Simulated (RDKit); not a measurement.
**C2H9FSi2 (SMILES C[SiH2]C[SiH2]F): levels of theory compared**

We compute a comparison of 3 runs (MMFF94, UFF, extended Hückel) of C2H9FSi2. The job is set up through a Python script.

The calculation is run with RDKit 2026.09.1.

1 further run of the same task is left out (set aside as unsound or not needed).

### Step 1. The structure to begin with

C2H9FSi2 has 14 atoms, charge 0, and is taken as a singlet. As SMILES, `C[SiH2]C[SiH2]F`. The coordinates come from a PBE0-D4/def2-TZVP relaxation. This is one conformer, not always the lowest.

Bond lengths: C1–Si2 1.867 Å, Si2–C3 1.881 Å, C3–Si4 1.851 Å, Si4–F5 1.607 Å, C1–H6 1.092 Å, C1–H7 1.093 Å, C1–H8 1.092 Å, Si2–H9 1.490 Å, Si2–H10 1.491 Å, C3–H11 1.097 Å, C3–H12 1.096 Å, Si4–H13 1.484 Å, Si4–H14 1.485 Å. Some angles: C1–Si2–C3 111.4°, Si2–C3–Si4 115.6°, C3–Si4–F5 109.5°, C1–Si2–H9 110.1°, C1–Si2–H10 110.3°, C3–Si2–H9 108.9°, C3–Si2–H10 108.5°, Si2–C1–H6 110.8°, Si2–C1–H7 110.8°, Si2–C1–H8 110.7°.

### Step 2. A single-point energy at MMFF94 (run 1)

Contents of mol.xyz:

```xyz
14

C     -1.515600     1.250100     0.556400
Si    -0.019000     0.344000     1.207200
C      0.417300    -1.130800     0.123700
Si     1.119200    -0.721000    -1.539100
F      0.151200     0.320000    -2.289300
H     -1.754300     2.108000     1.189200
H     -2.388800     0.593000     0.536600
H     -1.338100     1.608400    -0.459800
H     -0.274600    -0.135200     2.595200
H      1.157100     1.258700     1.257900
H      1.169600    -1.733000     0.648700
H     -0.468900    -1.763900     0.005100
H      2.446900    -0.070800    -1.406600
H      1.224400    -1.913500    -2.417700
```

Contents of job.py:

```python
# MMFF94 energy with RDKit
import json
import numpy as np
from rdkit import Chem
from rdkit.Chem import AllChem
from rdkit.Chem import rdDetermineBonds

mol = Chem.MolFromXYZFile("mol.xyz")
rdDetermineBonds.DetermineBonds(mol, charge=0)
print("perceived SMILES:", Chem.MolToSmiles(Chem.RemoveHs(mol)))
symbols = [a.GetSymbol() for a in mol.GetAtoms()]
start = mol.GetConformer().GetPositions().copy()

props = AllChem.MMFFGetMoleculeProperties(mol, mmffVariant="MMFF94")
ff = AllChem.MMFFGetMoleculeForceField(mol, props)
e = ff.CalcEnergy()
g = np.array(ff.CalcGrad()).reshape(-1, 3)
print(f"MMFF94 energy {e:.5f} kcal/mol, gradient norm {np.linalg.norm(g):.4f} kcal/mol/angstrom")
print("atom  type  charge   gradient")
for i, a in enumerate(symbols):
    print(f"{a:<2}{i + 1:<3} {props.GetMMFFAtomType(i):4d} {props.GetMMFFPartialCharge(i):8.4f}  " + " ".join(f"{c:9.4f}" for c in g[i]))
names = ["Bond", "Angle", "StretchBend", "Oop", "Torsion", "VdW", "Ele"]
terms = []
for name in names:
    for other in names:
        getattr(props, f"SetMMFF{other}Term")(other == name)
    terms.append(AllChem.MMFFGetMoleculeForceField(mol, props).CalcEnergy())
    print(f"{name:<12} {terms[-1]:11.5f} kcal/mol")
json.dump(dict(symbols=symbols, start=start.tolist(), energy=e, gradient=g.tolist(), charges_other=[props.GetMMFFPartialCharge(i) for i in range(len(symbols))], atom_types=[str(props.GetMMFFAtomType(i)) for i in range(len(symbols))], energy_term_names=names, energy_terms=terms), open("results.json", "w"))
```

The run is started by

```bash
$ python job.py
```

What it wrote:

```text
perceived SMILES: C[SiH2]C[SiH2]F
MMFF94 energy -24.78414 kcal/mol, gradient norm 31.3974 kcal/mol/angstrom
atom  type  charge   gradient
C 1      1  -0.0805    -4.0000    3.4783   -3.1971
Si2     19   0.5610    -7.1458    4.4277   21.3056
C 3      1  -0.1610    -0.7513    4.5531   -3.5669
Si4     19   0.8915     7.0917  -14.8520   -8.3121
F 5     11  -0.4110     0.4555    1.9935   -2.9825
H 6      5   0.0000    -0.0523   -1.1022   -0.2407
H 7      5   0.0000     0.5124    0.6194    0.0852
H 8      5   0.0000     0.4797   -1.4967    0.6782
H 9      5  -0.2000     0.3905   -0.4865    1.9329
H 10     5  -0.2000     1.9887    0.8078   -0.8751
H 11     5   0.0000     2.5222   -0.0839   -1.5546
H 12     5   0.0000     0.3272   -0.6996   -0.6683
H 13     5  -0.2000    -0.6178    1.4523   -0.2111
H 14     5  -0.2000    -1.2006    1.3888   -2.3934
Bond             0.85842 kcal/mol
Angle            2.12807 kcal/mol
StretchBend     -0.42522 kcal/mol
Oop              0.00000 kcal/mol
Torsion          0.18748 kcal/mol
VdW             -0.00161 kcal/mol
Ele            -27.53126 kcal/mol
```

It took 0.16 s on 1 thread of Arm Neoverse V2, shared host.

### Step 3. The energy at UFF (run 2)

mol.xyz is that of step 2.

Contents of run.py:

```python
# UFF energy with RDKit
import json
import numpy as np
from rdkit import Chem
from rdkit.Chem import AllChem
from rdkit.Chem import rdDetermineBonds

m = Chem.MolFromXYZFile("mol.xyz")
rdDetermineBonds.DetermineBonds(m, charge=0)
print("perceived SMILES:", Chem.MolToSmiles(Chem.RemoveHs(m)))
symbols = [a.GetSymbol() for a in m.GetAtoms()]
start = m.GetConformer().GetPositions().copy()

ff = AllChem.UFFGetMoleculeForceField(m)
e = ff.CalcEnergy()
g = np.array(ff.CalcGrad()).reshape(-1, 3)
print(f"UFF energy {e:.5f} kcal/mol, gradient norm {np.linalg.norm(g):.4f} kcal/mol/angstrom")
json.dump(dict(symbols=symbols, start=start.tolist(), energy=e, gradient=g.tolist()), open("results.json", "w"))
```

The run is started by

```bash
$ python run.py
```

What it wrote:

```text
perceived SMILES: C[SiH2]C[SiH2]F
UFF energy 2.22711 kcal/mol, gradient norm 64.8604 kcal/mol/angstrom
```

It took 0.16 s on 1 thread of Arm Neoverse V2, shared host.

### Step 4. The charge distribution at extended Hückel (run 3)

mol.xyz is that of step 3.

Contents of run.py:

```python
# eht eht with RDKit
import json
import numpy as np
from rdkit import Chem
from rdkit.Chem import AllChem
from rdkit.Chem import rdDetermineBonds
from rdkit.Chem import rdEHTTools

molecule = Chem.MolFromXYZFile("mol.xyz")
symbols = [a.GetSymbol() for a in molecule.GetAtoms()]
start = molecule.GetConformer().GetPositions().copy()

ok, res = rdEHTTools.RunMol(molecule, keepOverlapAndHamiltonianMatrices=True)
if not ok:
    raise RuntimeError("the extended Hueckel run failed")
eps = np.array(res.GetOrbitalEnergies())
nel = res.numElectrons
homo = (nel + 1) // 2 - 1
print(f"{res.numOrbitals} orbitals, {nel} valence electrons, sum of one-electron energies {res.totalEnergy:.4f} eV")
for i in range(max(0, homo - 5), min(len(eps), homo + 6)):
    print(f"{i + 1:4d} {eps[i]:10.4f} eV", "(HOMO)" if i == homo else "(LUMO)" if i == homo + 1 else "")
q = np.array(res.GetAtomicCharges())
print("Mulliken charges:", " ".join(f"{a}{i + 1}={c:+.3f}" for i, (a, c) in enumerate(zip(symbols, q))))
op = res.GetReducedOverlapPopulationMatrix()
pairs = [(k, i, op[i * (i + 1) // 2 + k]) for i in range(len(symbols)) for k in range(i) if abs(op[i * (i + 1) // 2 + k]) > 0.1]
print("reduced overlap populations above 0.1")
for k, i, p in pairs:
    print(f"  {symbols[k]}{k + 1}-{symbols[i]}{i + 1} {p:7.3f}")
json.dump(dict(symbols=symbols, start=start.tolist(), energy=res.totalEnergy * 23.060548, homo=eps[homo], lumo=eps[homo + 1] if homo + 1 < len(eps) else None, orbital_energies=eps.round(4).tolist(), charges_mulliken=q.tolist(), bond_orders=[[k + 1, i + 1, round(p, 4)] for k, i, p in pairs], nel=nel), open("results.json", "w"))
```

The run is started by

```bash
$ python run.py
```

What it wrote:

```text
29 orbitals, 32 valence electrons, sum of one-electron energies -598.4723 eV
  11   -15.4927 eV
  12   -14.8764 eV
  13   -14.6713 eV
  14   -13.8304 eV
  15   -13.2441 eV
  16   -12.6972 eV (HOMO)
  17     2.4307 eV (LUMO)
  18     3.1585 eV
  19     3.3337 eV
  20     4.6680 eV
  21     5.7365 eV
Mulliken charges: C1=-0.436 Si2=+1.157 C3=-0.752 Si4=+1.525 F5=-0.705 H6=+0.038 H7=+0.039 H8=+0.040 H9=-0.254 H10=-0.255 H11=+0.048 H12=+0.048 H13=-0.247 H14=-0.246
reduced overlap populations above 0.1
  C1-Si2   0.692
  Si2-C3   0.675
  C3-Si4   0.690
  Si4-F5   0.403
  C1-H6   0.785
  C1-H7   0.784
  C1-H8   0.785
  Si2-H9   0.728
  Si2-H10   0.734
  C3-H11   0.782
  C3-H12   0.781
  Si4-H13   0.736
  Si4-H14   0.730
```

It took 0.16 s on 1 thread of Arm Neoverse V2, shared host.

Atomic charges (e):

| atom | Mulliken |
| --- | --- |
| C1 | -0.436 |
| Si2 | +1.157 |
| C3 | -0.752 |
| Si4 | +1.525 |
| F5 | -0.705 |
| H6 | +0.038 |
| H7 | +0.039 |
| H8 | +0.040 |
| H9 | -0.254 |
| H10 | -0.255 |
| H11 | +0.048 |
| H12 | +0.048 |
| H13 | -0.247 |
| H14 | -0.246 |

### Step 5. Overview of the runs

| run | level | task | energy (Eh) | largest force (eV/Å) | wall time |
| --- | --- | --- | --- | --- | --- |
| 1 | MMFF94 | energy | -0.039496 | 0.993 | 0.16 s |
| 2 | UFF | energy | 0.003549 | 1.908 | 0.16 s |
| 3 | extended Hückel | properties | -21.993451 | – | 0.16 s |

### Step 6. Results

| quantity | value |
| --- | --- |
| run 3: sum of orbital energies | -21.99345 Eh |
| run 3: HOMO energy | -12.70 eV |
| run 3: LUMO energy | 2.43 eV |
| run 3: HOMO–LUMO gap | 15.13 eV |

In words: Force-field and semi-empirical energies have zeros of their own, so their totals don't compare. All runs together took 0.48 s, the longest 0.16 s.
